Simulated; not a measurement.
# BeAgF4: one candidate of a structure search, part 3 of 4

Where does this trial cell of BeAgF4 go when cell and atoms are let free?

DFT PBE, scalar-relativistic, plane waves, PAW.

### 4 Relaxation on the finer mesh

The end of the coarse run is made exact in the group found at a tolerance of 0.06 Å and reduced to its primitive cell.

Input file input.yaml:

```yaml
crystal:
  lattice:
    - [3.2329586737, 0.0, 0.0]
    - [0.0, 3.2329586737, 0.0]
    - [0.0, 0.0, 6.512644978]
  atoms:
    - { symbol: Be, position: [0.0, 0.0, 0.0] }
    - { symbol: Ag, position: [0.5, 0.5, 0.5] }
    - { symbol: F, position: [0.0, 0.0, 0.6866367365] }
    - { symbol: F, position: [0.5, 0.0, 0.0] }
    - { symbol: F, position: [0.0, 0.5, 0.0] }
    - { symbol: F, position: [0.0, 0.0, 0.3133632635] }
basis:
  ecutwfc: 420
kpoints:
  mp_grid: { grid: [12, 12, 6] }
hamiltonian:
  xc: pbe
scf:
  occupations: { method: gaussian, width: 0.1 }
output:
  forces: true
  stress: true
  eigenvalues: true
relax:
  adjacent_minimum: "off"
  f_tol: 0.01
  max_steps: 80
  cell: { stress_tol: 0.05 }
```

The run is started by

```console
$ dft run input.yaml --threads 1 --pin off --max-ram 2048MiB --backend cpu --events-out ev --progress --plain --runs-dir out
```

What it wrote:

```text
Warning: RAYON_NUM_THREADS=1 ignored (pool sized by the plan → 1); use --threads N
[... 10 set-up lines as earlier in the session ...]
Crystal: 6 atoms, lattice volume = 68.070 Å³
Basis set: ecut = 420 eV, 1357 PW (Γ), exchange–correlation on 48×48×90 points (8 copies of the dense FFT grid, shifted against one another)
Bands: 31, of which v1, the nominal top of the filled ones, is band 25 counted from 1 (24 counted from 0)
[... 1 set-up line as earlier in the session ...]
Space group: P4/mmm (ITA 123), of the structure as read, at distance tolerance 4.1e-5 Å
k-points: 112 of 864
[... 10 set-up lines as earlier in the session ...]
SCF iter   1: F=—  HF=-10916.264670 eV  |F-HF|=—  |Δ(HF+E_count)|=         —  Δρ=2.29e-2  dr2=4.58e-1  ethr=1.77e-3  ⟨swp⟩=5.8  Hψ=15213  notcnv=0  defer=9
preconditioner: auto → LDOS  [metal: Δε(μ)=0.008 eV  Ē_g=15.963 eV  σ=0.100 eV  W_gap=0.04  n_scr=16 (ndim 8)  ℏωp=28.8 eV  f_vac=0.078  D(μ)=8.06/eV (n_scr^D=116)  β→1.0]
SCF iter   2: F=—  HF=-10916.232564 eV  |F-HF|=—  |Δ(HF+E_count)|=   3.21e-2  Δρ=8.39e-3  dr2=2.00e-2  ethr=9.35e-4  ⟨swp⟩=2.0  Hψ=4894  notcnv=0  defer=144
SCF iter   3: F=—  HF=-10916.240336 eV  |F-HF|=—  |Δ(HF+E_count)|=   7.77e-3  Δρ=4.07e-3  dr2=1.48e-2  ethr=4.08e-5  ⟨swp⟩=2.0  Hψ=6012  notcnv=0  defer=144
SCF iter   4: F=—  HF=-10916.239802 eV  |F-HF|=—  |Δ(HF+E_count)|=   5.34e-4  Δρ=3.12e-3  dr2=9.44e-3  ethr=3.02e-5  ⟨swp⟩=1.0  Hψ=3326  notcnv=0  defer=144
SCF iter   5: F=—  HF=-10916.239174 eV  |F-HF|=—  |Δ(HF+E_count)|=   6.28e-4  Δρ=2.41e-3  dr2=5.18e-3  ethr=1.93e-5  ⟨swp⟩=1.0  Hψ=3326  notcnv=0  defer=144
SCF iter   6: F=—  HF=-10916.238367 eV  |F-HF|=—  |Δ(HF+E_count)|=   8.08e-4  Δρ=7.81e-4  dr2=3.15e-4  ethr=1.06e-5  ⟨swp⟩=1.1  Hψ=3340  notcnv=0  defer=144
SCF iter   7: F=—  HF=-10916.238309 eV  |F-HF|=—  |Δ(HF+E_count)|=   5.76e-5  Δρ=1.27e-4  dr2=7.47e-6  ethr=6.43e-7  ⟨swp⟩=2.2  Hψ=4384  notcnv=0  defer=144
SCF iter   8: F=—  HF=-10916.238058 eV  |F-HF|=—  |Δ(HF+E_count)|=   2.51e-4  Δρ=3.05e-5  dr2=5.16e-7  ethr=1.52e-8  ⟨swp⟩=2.0  Hψ=5549  notcnv=0  defer=138
SCF iter   9: F=-10916.238058 eV  HF=-10916.238058 eV  |F-HF|=8.48e-9  |Δ(HF+E_count)|=   1.28e-7  Δρ=7.41e-6  dr2=2.13e-8  ethr=2.04e-10  ⟨swp⟩=8.7  Hψ=14784  notcnv=0
SCF 1 converged in 9 iterations: F = -10916.238058 eV  dr2 = 2.13e-8
relax step   1: F+E_penalty+E_count = -10916.23805843 eV  Δ(F+E_penalty+E_count) = +0.000e0 eV  max|allowed force component| = 1.468e-2 eV/Å  Δτ_max = 0.0000 Å  P = +0.049 GPa  Ω = 68.070 Å³  (9 SCF iters, dr2 threshold 1.00e-7 eV, accepted)
Crystal: 6 atoms, lattice volume = 68.107 Å³
[... 2 set-up lines as earlier in the session ...]
iter 1 solved again at ethr=2.51e-7 eV; its pass at ethr=3.10e-3 eV (dr2=1.23e-4 eV) is discarded
SCF iter   1: F=—  HF=-10916.238219 eV  |F-HF|=—  |Δ(HF+E_count)|=         —  Δρ=3.43e-4  dr2=1.19e-4  ethr=2.51e-7  ⟨swp⟩=2.9  Hψ=15503  notcnv=0
preconditioner: auto → LDOS  [metal: Δε(μ)=0.006 eV  Ē_g=15.986 eV  σ=0.100 eV  W_gap=0.03  n_scr=16 (ndim 8)  ℏωp=28.8 eV  f_vac=0.080  D(μ)=7.84/eV (n_scr^D=116)  β→1.0]
SCF iter   2: F=—  HF=-10916.238221 eV  |F-HF|=—  |Δ(HF+E_count)|=   1.24e-6  Δρ=1.35e-4  dr2=1.49e-5  ethr=2.43e-7  ⟨swp⟩=1.0  Hψ=3472  notcnv=0
SCF iter   3: F=—  HF=-10916.237951 eV  |F-HF|=—  |Δ(HF+E_count)|=   2.70e-4  Δρ=1.03e-4  dr2=9.02e-6  ethr=3.04e-8  ⟨swp⟩=2.0  Hψ=5234  notcnv=0
SCF iter   4: F=—  HF=-10916.237950 eV  |F-HF|=—  |Δ(HF+E_count)|=   5.01e-7  Δρ=7.30e-5  dr2=4.47e-6  ethr=1.84e-8  ⟨swp⟩=1.0  Hψ=3472  notcnv=0
SCF iter   5: F=—  HF=-10916.237950 eV  |F-HF|=—  |Δ(HF+E_count)|=   3.49e-7  Δρ=5.39e-5  dr2=2.40e-6  ethr=9.12e-9  ⟨swp⟩=1.0  Hψ=3472  notcnv=0
SCF iter   6: F=—  HF=-10916.237949 eV  |F-HF|=—  |Δ(HF+E_count)|=   3.42e-7  Δρ=2.11e-5  dr2=3.39e-7  ethr=4.90e-9  ⟨swp⟩=1.0  Hψ=3472  notcnv=0
SCF iter   7: F=-10916.237949 eV  HF=-10916.237949 eV  |F-HF|=6.82e-10  |Δ(HF+E_count)|=   4.62e-8  Δρ=1.96e-6  dr2=1.54e-9  ethr=1.47e-10  ⟨swp⟩=3.0  Hψ=11683  notcnv=0
SCF 2 converged in 7 iterations: F = -10916.237949 eV  dr2 = 1.54e-9
relax step   2: F+E_penalty+E_count = -10916.23794926 eV  Δ(F+E_penalty+E_count) = +1.092e-4 eV  max|allowed force component| = 1.338e-2 eV/Å  Δτ_max = 0.0006 Å  P = +0.016 GPa  Ω = 68.107 Å³  energy of the carried Pulay correction = -1.652e-4 eV  (7 SCF iters, dr2 threshold 7.21e-8 eV, accepted)
Crystal: 6 atoms, lattice volume = 68.192 Å³
iter 1 solved again at ethr=4.13e-6 eV; its pass at ethr=3.10e-3 eV (dr2=2.03e-3 eV) is discarded
SCF iter   1: F=—  HF=-10916.238100 eV  |F-HF|=—  |Δ(HF+E_count)|=         —  Δρ=1.56e-3  dr2=1.99e-3  ethr=4.13e-6  ⟨swp⟩=2.9  Hψ=16133  notcnv=0
preconditioner: auto → LDOS  [metal: Δε(μ)=0.000 eV  Ē_g=15.977 eV  σ=0.100 eV  W_gap=0.00  n_scr=16 (ndim 8)  ℏωp=28.8 eV  f_vac=0.083  D(μ)=7.90/eV (n_scr^D=116)  β→1.0]
SCF iter   2: F=—  HF=-10916.237970 eV  |F-HF|=—  |Δ(HF+E_count)|=   1.30e-4  Δρ=5.60e-4  dr2=2.04e-4  ethr=4.05e-6  ⟨swp⟩=1.0  Hψ=3472  notcnv=0
SCF iter   3: F=—  HF=-10916.237996 eV  |F-HF|=—  |Δ(HF+E_count)|=   2.62e-5  Δρ=4.40e-4  dr2=1.28e-4  ethr=4.16e-7  ⟨swp⟩=2.1  Hψ=5743  notcnv=0
SCF iter   4: F=—  HF=-10916.237984 eV  |F-HF|=—  |Δ(HF+E_count)|=   1.25e-5  Δρ=2.34e-4  dr2=4.89e-5  ethr=2.60e-7  ⟨swp⟩=1.0  Hψ=3472  notcnv=0
SCF iter   5: F=—  HF=-10916.237732 eV  |F-HF|=—  |Δ(HF+E_count)|=   2.52e-4  Δρ=1.81e-4  dr2=2.76e-5  ethr=9.99e-8  ⟨swp⟩=2.0  Hψ=3849  notcnv=0
SCF iter   6: F=—  HF=-10916.237725 eV  |F-HF|=—  |Δ(HF+E_count)|=   6.57e-6  Δρ=1.09e-4  dr2=7.70e-6  ethr=5.63e-8  ⟨swp⟩=1.0  Hψ=3472  notcnv=0
SCF iter   7: F=—  HF=-10916.237724 eV  |F-HF|=—  |Δ(HF+E_count)|=   1.21e-6  Δρ=2.96e-5  dr2=5.06e-7  ethr=1.57e-8  ⟨swp⟩=2.0  Hψ=4624  notcnv=0
SCF iter   8: F=-10916.237724 eV  HF=-10916.237724 eV  |F-HF|=1.89e-8  |Δ(HF+E_count)|=   1.11e-7  Δρ=6.50e-6  dr2=2.39e-8  ethr=7.97e-11  ⟨swp⟩=3.0  Hψ=13114  notcnv=0
SCF 3 converged in 8 iterations: F = -10916.237724 eV  dr2 = 2.39e-8
relax step   3: F+E_penalty+E_count = -10916.23772396 eV  Δ(F+E_penalty+E_count) = +2.253e-4 eV  max|allowed force component| = 1.422e-4 eV/Å  Δτ_max = 0.0045 Å  P = +0.016 GPa  Ω = 68.192 Å³  energy of the carried Pulay correction = -5.466e-4 eV  (8 SCF iters, dr2 threshold 3.90e-8 eV, accepted)
Initial wavefunctions: pseudopotential atomic-orbital guess (no wavefunctions were taken with the density)
iter 1 solved again at ethr=5.24e-7 eV; its pass at ethr=3.10e-3 eV (dr2=2.57e-4 eV) is discarded
SCF iter   1: F=—  HF=-10916.238696 eV  |F-HF|=—  |Δ(HF+E_count)|=         —  Δρ=4.83e-5  dr2=3.56e-7  ethr=5.24e-7  ⟨swp⟩=2.5  Hψ=22434  notcnv=0
eigensolver tolerance schedule: the retry pair's looser diagonalisation over-reported the residual by 720.04 of it (diagonalisation noise at 0.14 of the residual, at the tolerance the schedule requests for it); recorded, not acted on — ethr = c·dr2/N_el stays at c = 1.0e-1
preconditioner: auto → LDOS  [metal: Δε(μ)=0.004 eV  Ē_g=15.982 eV  σ=0.100 eV  W_gap=0.02  n_scr=16 (ndim 8)  ℏωp=28.8 eV  f_vac=0.082  D(μ)=7.80/eV (n_scr^D=116)  β→1.0]
SCF iter   2: F=—  HF=-10916.238442 eV  |F-HF|=—  |Δ(HF+E_count)|=   2.54e-4  Δρ=3.29e-5  dr2=4.23e-7  ethr=7.27e-10  ⟨swp⟩=3.0  Hψ=6296  notcnv=0
SCF iter   3: F=—  HF=-10916.238442 eV  |F-HF|=—  |Δ(HF+E_count)|=   5.70e-8  Δρ=6.62e-6  dr2=2.27e-8  ethr=7.27e-10  ⟨swp⟩=2.0  Hψ=5311  notcnv=0
SCF iter   4: F=—  HF=-10916.238442 eV  |F-HF|=—  |Δ(HF+E_count)|=   1.05e-8  Δρ=3.15e-6  dr2=5.09e-9  ethr=4.64e-11  ⟨swp⟩=2.5  Hψ=5533  notcnv=0
SCF iter   5: F=—  HF=-10916.238442 eV  |F-HF|=—  |Δ(HF+E_count)|=  6.02e-10  Δρ=1.71e-6  dr2=2.25e-9  ethr=1.04e-11  ⟨swp⟩=2.0  Hψ=5290  notcnv=0
SCF iter   6: F=—  HF=-10916.238442 eV  |F-HF|=—  |Δ(HF+E_count)|=  9.46e-11  Δρ=1.43e-6  dr2=1.75e-9  ethr=4.58e-12  ⟨swp⟩=1.0  Hψ=3472  notcnv=0
SCF iter   7: F=—  HF=-10916.238442 eV  |F-HF|=—  |Δ(HF+E_count)|=  1.56e-10  Δρ=9.75e-7  dr2=8.87e-10  ethr=3.58e-12  ⟨swp⟩=1.0  Hψ=3472  notcnv=0
SCF iter   8: F=—  HF=-10916.238442 eV  |F-HF|=—  |Δ(HF+E_count)|=  1.04e-10  Δρ=4.64e-7  dr2=8.95e-11  ethr=1.81e-12  ⟨swp⟩=1.6  Hψ=3536  notcnv=0
SCF iter   9: F=-10916.238442 eV  HF=-10916.238442 eV  |F-HF|=1.82e-12  |Δ(HF+E_count)|=  1.82e-11  Δρ=7.92e-8  dr2=3.89e-12  ethr=1.00e-12  ⟨swp⟩=4.0  Hψ=9900  notcnv=0
SCF 4 converged in 9 iterations: F = -10916.238442 eV  dr2 = 3.89e-12
relax step   4: F+E_penalty+E_count = -10916.23844194 eV  Δ(F+E_penalty+E_count) = -7.180e-4 eV  max|allowed force component| = 3.470e-4 eV/Å  Δτ_max = 0.0000 Å  P = +0.036 GPa  Ω = 68.192 Å³  stress off target by 1.21e-1 GPa  SCF on the basis re-selected at this cell (its energy is not comparable with the rows above)  (9 SCF iters)
basis re-selected at this cell: Δ(F+E_penalty+E_count) = -7.180e-4 eV, ΔP = +0.020 GPa vs the last step (what re-selecting the basis moved, of the pressure what is left beyond the Pulay correction that the steps carried, after the strain that the cell walked since its last selection, with what the two solves' SCF thresholds leave and, on support functions, any second-order correction that the steps lacked; it is no measure of the basis error at this ecutwfc). This SCF's stress stands 1.21e-1 GPa from its target on what of the cell is left free (relax.cell.stress_tol is 5.00e-2 GPa) and its largest allowed force component is 3.47e-4 eV/Å (relax.f_tol is 1.00e-2 eV/Å): not within both, so this SCF does not close the relaxation
Crystal: 6 atoms, lattice volume = 68.273 Å³
iter 1 solved again at ethr=1.46e-7 eV; its pass at ethr=3.10e-3 eV (dr2=7.15e-5 eV) is discarded
SCF iter   1: F=—  HF=-10916.238285 eV  |F-HF|=—  |Δ(HF+E_count)|=         —  Δρ=3.98e-4  dr2=7.72e-5  ethr=1.46e-7  ⟨swp⟩=2.1  Hψ=15601  notcnv=0
preconditioner: auto → LDOS  [metal: Δε(μ)=0.004 eV  Ē_g=15.976 eV  σ=0.100 eV  W_gap=0.02  n_scr=16 (ndim 8)  ℏωp=28.8 eV  f_vac=0.083  D(μ)=7.80/eV (n_scr^D=116)  β→1.0]
SCF iter   2: F=—  HF=-10916.238053 eV  |F-HF|=—  |Δ(HF+E_count)|=   2.33e-4  Δρ=3.44e-4  dr2=4.86e-5  ethr=1.46e-7  ⟨swp⟩=2.0  Hψ=6086  notcnv=0
SCF iter   3: F=—  HF=-10916.238041 eV  |F-HF|=—  |Δ(HF+E_count)|=   1.15e-5  Δρ=1.50e-4  dr2=2.17e-5  ethr=9.92e-8  ⟨swp⟩=2.0  Hψ=6083  notcnv=0
SCF iter   4: F=—  HF=-10916.238036 eV  |F-HF|=—  |Δ(HF+E_count)|=   4.68e-6  Δρ=1.24e-4  dr2=1.40e-5  ethr=4.42e-8  ⟨swp⟩=1.0  Hψ=3472  notcnv=0
SCF iter   5: F=—  HF=-10916.238035 eV  |F-HF|=—  |Δ(HF+E_count)|=   1.73e-6  Δρ=6.63e-5  dr2=2.69e-6  ethr=2.86e-8  ⟨swp⟩=1.0  Hψ=3472  notcnv=0
SCF iter   6: F=—  HF=-10916.238034 eV  |F-HF|=—  |Δ(HF+E_count)|=   5.02e-7  Δρ=2.03e-5  dr2=2.58e-7  ethr=5.48e-9  ⟨swp⟩=2.0  Hψ=5034  notcnv=0
SCF iter   7: F=-10916.238034 eV  HF=-10916.238034 eV  |F-HF|=1.28e-8  |Δ(HF+E_count)|=   2.57e-8  Δρ=5.30e-6  dr2=1.87e-8  ethr=7.46e-11  ⟨swp⟩=2.5  Hψ=12301  notcnv=0
SCF 5 converged in 7 iterations: F = -10916.238034 eV  dr2 = 1.87e-8
relax step   5: F+E_penalty+E_count = -10916.23803409 eV  Δ(F+E_penalty+E_count) = +4.078e-4 eV  max|allowed force component| = 1.292e-2 eV/Å  Δτ_max = 0.0004 Å  P = +0.015 GPa  Ω = 68.273 Å³  energy of the carried Pulay correction = -4.381e-4 eV  (7 SCF iters, dr2 threshold 3.66e-8 eV, accepted)
Crystal: 6 atoms, lattice volume = 68.298 Å³
iter 1 solved again at ethr=2.13e-6 eV; its pass at ethr=3.10e-3 eV (dr2=1.04e-3 eV) is discarded
SCF iter   1: F=—  HF=-10916.238246 eV  |F-HF|=—  |Δ(HF+E_count)|=         —  Δρ=9.69e-4  dr2=1.05e-3  ethr=2.13e-6  ⟨swp⟩=1.0  Hψ=12465  notcnv=0
preconditioner: auto → LDOS  [metal: Δε(μ)=0.006 eV  Ē_g=15.965 eV  σ=0.100 eV  W_gap=0.03  n_scr=16 (ndim 8)  ℏωp=28.8 eV  f_vac=0.083  D(μ)=7.88/eV (n_scr^D=116)  β→1.0]
SCF iter   2: F=—  HF=-10916.238177 eV  |F-HF|=—  |Δ(HF+E_count)|=   6.90e-5  Δρ=3.30e-4  dr2=7.30e-5  ethr=2.13e-6  ⟨swp⟩=1.0  Hψ=3472  notcnv=0
SCF iter   3: F=—  HF=-10916.237956 eV  |F-HF|=—  |Δ(HF+E_count)|=   2.21e-4  Δρ=1.55e-4  dr2=2.24e-5  ethr=1.49e-7  ⟨swp⟩=2.3  Hψ=4509  notcnv=0
SCF iter   4: F=—  HF=-10916.237948 eV  |F-HF|=—  |Δ(HF+E_count)|=   8.41e-6  Δρ=1.10e-4  dr2=1.03e-5  ethr=4.57e-8  ⟨swp⟩=1.0  Hψ=3472  notcnv=0
SCF iter   5: F=—  HF=-10916.237947 eV  |F-HF|=—  |Δ(HF+E_count)|=   3.78e-7  Δρ=8.77e-5  dr2=6.58e-6  ethr=2.10e-8  ⟨swp⟩=1.0  Hψ=3472  notcnv=0
SCF iter   6: F=—  HF=-10916.237946 eV  |F-HF|=—  |Δ(HF+E_count)|=   9.33e-7  Δρ=4.15e-5  dr2=1.21e-6  ethr=1.34e-8  ⟨swp⟩=1.0  Hψ=3472  notcnv=0
SCF iter   7: F=—  HF=-10916.237946 eV  |F-HF|=—  |Δ(HF+E_count)|=   1.66e-7  Δρ=7.16e-6  dr2=2.03e-8  ethr=2.47e-9  ⟨swp⟩=2.4  Hψ=4993  notcnv=0
SCF iter   8: F=-10916.237946 eV  HF=-10916.237946 eV  |F-HF|=3.13e-10  |Δ(HF+E_count)|=   6.35e-9  Δρ=1.22e-6  dr2=7.05e-10  ethr=2.13e-11  ⟨swp⟩=4.0  Hψ=11169  notcnv=0
SCF 6 converged in 8 iterations: F = -10916.237946 eV  dr2 = 7.05e-10
relax step   6: F+E_penalty+E_count = -10916.23794608 eV  Δ(F+E_penalty+E_count) = +8.801e-5 eV  max|allowed force component| = 5.255e-3 eV/Å  Δτ_max = 0.0022 Å  P = -0.018 GPa  Ω = 68.298 Å³  energy of the carried Pulay correction = -5.453e-4 eV  (8 SCF iters, dr2 threshold 1.04e-8 eV, accepted)
iter 1 solved again at ethr=5.10e-7 eV; its pass at ethr=3.10e-3 eV (dr2=2.50e-4 eV) is discarded
SCF iter   1: F=—  HF=-10916.238779 eV  |F-HF|=—  |Δ(HF+E_count)|=         —  Δρ=3.39e-5  dr2=1.85e-7  ethr=5.10e-7  ⟨swp⟩=2.4  Hψ=22384  notcnv=0
eigensolver tolerance schedule: the retry pair's looser diagonalisation over-reported the residual by 1351.09 of it (diagonalisation noise at 0.29 of the residual, at the tolerance the schedule requests for it); recorded, not acted on — ethr = c·dr2/N_el stays at c = 1.0e-1
preconditioner: auto → LDOS  [metal: Δε(μ)=0.005 eV  Ē_g=15.965 eV  σ=0.100 eV  W_gap=0.03  n_scr=16 (ndim 8)  ℏωp=28.8 eV  f_vac=0.083  D(μ)=7.80/eV (n_scr^D=116)  β→1.0]
SCF iter   2: F=—  HF=-10916.238535 eV  |F-HF|=—  |Δ(HF+E_count)|=   2.44e-4  Δρ=2.80e-5  dr2=3.14e-7  ethr=3.77e-10  ⟨swp⟩=3.0  Hψ=6851  notcnv=0
SCF iter   3: F=—  HF=-10916.238535 eV  |F-HF|=—  |Δ(HF+E_count)|=   3.48e-8  Δρ=7.26e-6  dr2=2.39e-8  ethr=3.77e-10  ⟨swp⟩=2.0  Hψ=5421  notcnv=0
SCF iter   4: F=—  HF=-10916.238535 eV  |F-HF|=—  |Δ(HF+E_count)|=   1.13e-8  Δρ=2.77e-6  dr2=3.39e-9  ethr=4.88e-11  ⟨swp⟩=2.3  Hψ=4791  notcnv=0
SCF iter   5: F=—  HF=-10916.238535 eV  |F-HF|=—  |Δ(HF+E_count)|=  3.53e-10  Δρ=6.31e-7  dr2=2.59e-10  ethr=6.93e-12  ⟨swp⟩=2.0  Hψ=5216  notcnv=0
SCF iter   6: F=—  HF=-10916.238535 eV  |F-HF|=—  |Δ(HF+E_count)|=  1.64e-11  Δρ=2.62e-7  dr2=6.98e-11  ethr=1.00e-12  ⟨swp⟩=4.1  Hψ=11163  notcnv=0
SCF iter   7: F=-10916.238535 eV  HF=-10916.238535 eV  |F-HF|=2.55e-11  |Δ(HF+E_count)|=  1.82e-12  Δρ=1.91e-7  dr2=3.28e-11  ethr=1.00e-12  ⟨swp⟩=3.0  Hψ=9429  notcnv=0
SCF 7 converged in 7 iterations: F = -10916.238535 eV  dr2 = 3.28e-11
relax step   7: F+E_penalty+E_count = -10916.23853451 eV  Δ(F+E_penalty+E_count) = -5.884e-4 eV  max|allowed force component| = 5.351e-3 eV/Å  Δτ_max = 0.0000 Å  P = -0.010 GPa  Ω = 68.298 Å³  stress off target by 2.77e-2 GPa  SCF on the basis re-selected at this cell (its energy is not comparable with the rows above)  (7 SCF iters)
basis re-selected at this cell: Δ(F+E_penalty+E_count) = -5.884e-4 eV, ΔP = +0.007 GPa vs the last step (what re-selecting the basis moved, of the pressure what is left beyond the Pulay correction that the steps carried, after the strain that the cell walked since its last selection, with what the two solves' SCF thresholds leave and, on support functions, any second-order correction that the steps lacked; it is no measure of the basis error at this ecutwfc). This SCF's stress stands 2.77e-2 GPa from its target on what of the cell is left free (relax.cell.stress_tol is 5.00e-2 GPa) and its largest allowed force component is 5.35e-3 eV/Å (relax.f_tol is 1.00e-2 eV/Å): within both
SCF converged after 7 iterations
Free energy (F): -10916.238535 eV
Harris-Foulkes:  -10916.238535 eV  (|F-HF|=2.55e-11)
Internal energy: -10916.199561 eV  (E = F + TS)
E sigma→0 (E₀):  -10916.219048 eV
Entropy (-TS):   -0.038974 eV (-6.496 meV/atom)
Fermi energy:    3.950393 eV
--- Per-component energies (eV) ---
  E_band       = -534.013926
  E_kinetic    = 1367.355250
  E_local      = -5182.010173  (includes V_loc(G=0)·N_el)
  E_nonlocal   = 382.889979
  E_hartree    = 2117.140622
  E_xc         = -518.482583
  E_vxc        = -657.571321  (∫ρ·V_xc dr)
  E_paw        = -4765.015919  (= ΣΔE_a)
  E_vpaw       = -678.967420  (= ΣTr[D̂ρ^β])
  E_aug_tail   = 0.008714  (compensation charges beyond the density's cutoff)
  E_ewald      = -4318.085449
  E_smearing   = -0.038974  (= −TS)
  E_closure    = -0.000000  (closes the sum)
  Σ components = -10916.238535   (vs F -10916.238535, Δ=0.00e0)
--- Forces (eV/Å), atoms counted from 1 ---
  atom   1  Be     0.00000000     0.00000000     0.00000000
  atom   2  Ag    -0.00000000    -0.00000000     0.00000000
  atom   3  F      0.00000000     0.00000000     0.00535112
  atom   4  F      0.00000000     0.00000000    -0.00000000
  atom   5  F      0.00000000     0.00000000     0.00000000
  atom   6  F     -0.00000000     0.00000000    -0.00535112
  max |Σ_I F_I| component: 8.67e-19 eV/Å
--- Stress (GPa, compression-positive) ---
       -0.027717       0.000000       0.000000
        0.000000      -0.027717       0.000000
        0.000000       0.000000       0.024222
  P = ⅓ Tr σ = -0.0104 GPa (-0.104 kbar)
--- Band table (eV; the first three rows and the last of 112) ---
  k-point 0: bands = ["-85.2723", "-48.7704", "-48.7625", "-48.7625", "-18.2608", "-16.4382", "-16.1665", "-16.1608", "-1.3818", "-1.3818", "0.1556", "0.3890", "1.7578", "1.7959", "1.7959", "2.4480", "2.4480", "2.8941", "2.8961", "2.9173", "3.2797", "3.2797", "3.5730", "3.8160", "3.8160", "6.8163", "12.3659", "15.4958", "18.5737", "18.8552", "20.6629"]
  k-point 1: bands = ["-85.2723", "-48.7704", "-48.7624", "-48.7624", "-18.2584", "-16.4691", "-16.1608", "-16.1370", "-1.3817", "-1.3817", "-0.1682", "0.8095", "1.7560", "1.8079", "1.8079", "2.4296", "2.4296", "2.8961", "2.8966", "2.9146", "3.2791", "3.2791", "3.4264", "3.8248", "3.8248", "6.9308", "12.0958", "15.8376", "18.4063", "19.0757", "20.6597"]
  k-point 2: bands = ["-85.2723", "-48.7704", "-48.7624", "-48.7624", "-18.2536", "-16.5188", "-16.1608", "-16.0903", "-1.3822", "-1.3822", "-0.4385", "1.3309", "1.7525", "1.8335", "1.8335", "2.3905", "2.3905", "2.8936", "2.8961", "2.9007", "3.1017", "3.2776", "3.2776", "3.8415", "3.8415", "7.1614", "11.6310", "16.4984", "18.1029", "19.5984", "20.6533"]
  k-point 111: bands = ["-85.2704", "-48.7816", "-48.7816", "-48.7671", "-17.2690", "-17.2690", "-16.3658", "-16.0258", "-2.4385", "-0.2572", "0.4800", "0.8844", "0.8844", "0.9524", "0.9524", "2.6817", "2.6817", "2.7006", "2.7820", "3.2301", "3.2841", "3.4868", "3.9849", "3.9849", "4.3549", "11.0744", "13.9016", "13.9016", "14.9381", "15.3324", "18.4291"]
--- Relaxed structure (5 steps of the walk, 5 accepted, 2 SCFs on fresh bases) ---
  F+E_penalty+E_count = -10916.23853451 eV   max|allowed force component| = 5.351e-3 eV/Å   (the final SCF, on the basis selected at the relaxed cell)
  cell:  # Å, volume = 68.2978 Å³
    - [3.228355126010229, 4.0506403321960056e-35, 0.0]
    - [4.0506403321960056e-35, 3.228355126010229, 0.0]
    - [0.0, 0.0, 6.553062107307085]
  atoms:
    - { symbol: Be, position: [8.338493157416507e-36, -9.598963053305049e-37, 9.71112765120253e-21] }
    - { symbol: Ag, position: [0.5, 0.5, 0.5000000000000001] }
    - { symbol: F, position: [1.2410780513364105e-36, -4.7994815266525245e-37, 0.6854533758144253] }
    - { symbol: F, position: [0.5, 9.889840721587021e-37, 9.71112765120253e-21] }
    - { symbol: F, position: [6.593227147724681e-37, 0.5, 9.71112765120253e-21] }
    - { symbol: F, position: [-8.532411602937821e-37, -8.29001354603618e-37, 0.3145466241855748] }
```

Wall time 70 s (1 thread of Arm Neoverse V2, shared host); peak memory 0.46 GiB.

The steps of the relaxation:

```csv
step,E - E(step 1) (eV/cell),largest force component (eV/Å),pressure (GPa),volume (Å³)
1,0.0000,0.0147,0.05,68.07
2,0.0001,0.0134,0.02,68.11
3,0.0003,0.0001,0.02,68.19
4,-0.0004,0.0003,0.04,68.19
5,0.0000,0.0129,0.02,68.27
6,0.0001,0.0053,-0.02,68.30
7,-0.0005,0.0054,-0.01,68.30
```

Step 1 is the start. Steps 4, 7 each repeat the geometry before them on a plane-wave basis chosen anew, so the energy can jump there without any move.

|  | before | after | change |
| --- | --- | --- | --- |
| a (Å) | 3.233 | 3.228 | -0.1 % |
| b (Å) | 3.233 | 3.228 | -0.1 % |
| c (Å) | 6.513 | 6.553 | +0.6 % |
| volume (Å³/atom) | 11.35 | 11.38 | +0.3 % |
| shortest distance (Å) | 1.616 | 1.614 | -0.1 % |
| space group (0.01 Å) | P4/mmm | P4/mmm | same |

Forces and stress were held to the start's 16 operations: a distortion of lower symmetry was not tested.

(Continued in part 4 of 4.)
